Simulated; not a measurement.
# H5NOSiSn: rigid scan of one bond length

How does the energy of H5NOSiSn change as one bond is stretched? A script is to give a rigid scan of one bond length; the system is H5NOSiSn. SMILES: [NH2][SnH]1[O][SiH2]1.

Computed with an electronic-structure code through its Python package. Level of theory: r2SCAN/def2-SVP.

### 1 The system

Bond lengths: N1–Sn2 1.992 Å, Sn2–O3 1.992 Å, Sn2–Si4 2.461 Å, O3–Si4 1.625 Å, N1–H5 1.050 Å, N1–H6 1.055 Å, Sn2–H7 1.755 Å, Si4–H8 1.448 Å, Si4–H9 1.553 Å. Angles (14 of 16 angles, heavy atoms first): N1–Sn2–O3 112.8°, N1–Sn2–Si4 108.5°, O3–Sn2–Si4 41.2°, Sn2–O3–Si4 85.1°, Sn2–Si4–O3 53.8°, N1–Sn2–H7 119.1°, O3–Sn2–H7 124.1°, Si4–Sn2–H7 101.1°, Sn2–N1–H5 110.2°, Sn2–N1–H6 110.9°, Sn2–Si4–H8 118.9°, Sn2–Si4–H9 116.0°, O3–Si4–H8 114.5°, O3–Si4–H9 108.3°.

No structure file is read: the coordinates are typed or built in the script.

### 2 The code

File run_scan.py:

```python
"""Stretching a bond of H5NOSiSn, the rest held rigid."""

import logging
import sys

import dft as az
import matplotlib.pyplot as plt
import numpy as np

logging.basicConfig(stream=sys.stdout, format="[%(levelname)s] %(message)s")
log = logging.getLogger("h5nosisn")
log.setLevel(logging.INFO)

geometry = (
    az.Crystal.molecule()
    .atom("N", (-0.5846, 1.6747, -1.0124))
    .atom("Sn", (0.9073, 0.4213, -0.5988))
    .atom("O", (1.026, -0.0255, 1.3386))
    .atom("Si", (0.078, -1.2909, 0.9618))
    .atom("H", (-0.843, 2.2256, -0.1573))
    .atom("H", (-1.4685, 1.1452, -1.2369))
    .atom("H", (1.5609, -0.5815, -1.8827))
    .atom("H", (0.7447, -2.5754, 1.0098))
    .atom("H", (-1.3324, -1.0397, 1.5608))
)

symbols = [site.symbol for site in geometry.cartesian_sites]
start = np.array([site.position_ang for site in geometry.cartesian_sites])
axis = (start[4] - start[0]) / np.linalg.norm(start[4] - start[0])
moving = [4]
lengths, energies = [0.924, 0.966, 1.008, 1.05, 1.091, 1.133, 1.175, 1.238], []
for length in lengths:
    xyz = start.copy()
    xyz[moving] += (length - np.linalg.norm(start[4] - start[0])) * axis
    point = az.Crystal.molecule()
    for symbol, place in zip(symbols, xyz):
        point = point.atom(symbol, place.tolist())
    setup = (
        point.calculation()
        .basis(gaussian="def2-SVP")
        .functional("r2scan")
    )
    summary = setup.run(threads=1).report
    energies.append(summary["free_energy_ev"])
    log.info(f"r = {length:6.3f} A  E = {energies[-1]:.5f} eV  <S^2> = {abs(summary['mean_field']['state']['spin_squared']):.3f}")

# quartic fit about the minimum
fit = np.polynomial.Polynomial.fit(lengths, np.array(energies) - min(energies), 4).convert()
roots = [r.real for r in fit.deriv().roots() if abs(r.imag) < 1e-9 and fit.deriv(2)(r.real) > 0]
r_e = min(roots, key=lambda r: abs(r - lengths[int(np.argmin(energies))]))
log.info(f"minimum of the fit at {r_e:.4f} A, force constant {fit.deriv(2)(r_e):.2f} eV/A^2")
plt.figure(figsize=(4.5, 3))
plt.plot(lengths, np.array(energies) - min(energies), "o-")
plt.xlabel("bond length (A)")
plt.ylabel("E - E(min) (eV)")
plt.tight_layout()
plt.savefig("scan.png", dpi=100)
```

### 3 What the engine is handed

The engine receives this input (first run):

```yaml
crystal:
  periodic: [false, false, false]
  atoms:
    - { symbol: "N", position_ang: [-0.5846, 1.6747, -1.0124] }
    - { symbol: Sn, position_ang: [0.9073, 0.4213, -0.5988] }
    - { symbol: O, position_ang: [1.026, -0.0255, 1.3386] }
    - { symbol: Si, position_ang: [0.078, -1.2909, 0.9618] }
    - { symbol: H, position_ang: [-0.8120995971586085, 2.159721393477854, -0.259555938350131] }
    - { symbol: H, position_ang: [-1.4685, 1.1452, -1.2369] }
    - { symbol: H, position_ang: [1.5609, -0.5815, -1.8827] }
    - { symbol: H, position_ang: [0.7447, -2.5754, 1.0098] }
    - { symbol: H, position_ang: [-1.3324, -1.0397, 1.5608] }
basis:
  gaussian:
    orbitals: def2-SVP
hamiltonian:
  xc: r2scan
```

### 4 Launch

The run is started by

```sh
$ python run_scan.py
```

Standard output:

```text
[INFO] r =  0.924 A  E = -17319.54046 eV  <S^2> = 0.000
[INFO] r =  0.966 A  E = -17319.72664 eV  <S^2> = 0.000
[INFO] r =  1.008 A  E = -17319.80251 eV  <S^2> = 0.000
[INFO] r =  1.050 A  E = -17319.79366 eV  <S^2> = 0.000
[INFO] r =  1.091 A  E = -17319.72257 eV  <S^2> = 0.000
[INFO] r =  1.133 A  E = -17319.60130 eV  <S^2> = 0.000
[INFO] r =  1.175 A  E = -17319.44338 eV  <S^2> = 0.000
[INFO] r =  1.238 A  E = -17319.15866 eV  <S^2> = 0.000
[INFO] minimum of the fit at 1.0236 A, force constant 43.64 eV/A^2
```

It took 54 s on 1 thread of Arm Neoverse V2, shared host; peak memory 0.26 GiB.

### 5 Inputs of later runs

The engine's inputs for some of the other runs:

Run 3, against run 1:

```diff
@@ -8 +8 @@
-    - { symbol: H, position_ang: [-0.8120995971586085, 2.159721393477854, -0.259555938350131] }
+    - { symbol: H, position_ang: [-0.832781378718482, 2.203814247430386, -0.19111556910923383] }
```

Run 5, against run 1:

```diff
@@ -8 +8 @@
-    - { symbol: H, position_ang: [-0.8120995971586085, 2.159721393477854, -0.259555938350131] }
+    - { symbol: H, position_ang: [-0.8532169485931189, 2.247382186454912, -0.12348996616882357] }
```

Run 8, against run 1:

```diff
@@ -8 +8 @@
-    - { symbol: H, position_ang: [-0.8120995971586085, 2.159721393477854, -0.259555938350131] }
+    - { symbol: H, position_ang: [-0.8894100663228975, 2.3245446808718433, -0.0037193199972535007] }
```

### 6 The runs side by side

The 8 runs, in the order started:

```csv
run,distance (Å),energy from run 3 (eV),SCF cycles,CPU time (s)
1,0.92,0.2620,24,7.1
2,0.97,0.0759,22,6.5
3,1.01,0.0000,22,6.6
4,1.05,0.0089,22,6.7
5,1.09,0.0799,22,6.6
6,1.13,0.2012,22,6.6
7,1.18,0.3591,22,6.6
8,1.24,0.6438,22,6.6
```

### 7 Outcome

| quantity | value |
| --- | --- |
| bond length at the fit's minimum | 1.0236 Å |
| runs compared | 8 |
| range of energy | 0.644 eV |
| lowest point, distance (Å) | 1.01 |

**Reading.** The lowest point, at 1.01, lies inside the range. The ends stand 0.262 and 0.644 eV above it. The distance scanned is the script's pair 0, 4. What to keep in mind:
- The rest of the molecule is held rigid at a force-field or estimated start geometry, and the basis set is modest; single-reference methods fail as a bond breaks.
- def2 sets replace the cores of elements past krypton by effective core potentials.
- The orbitals are restricted, so S² is zero by construction.
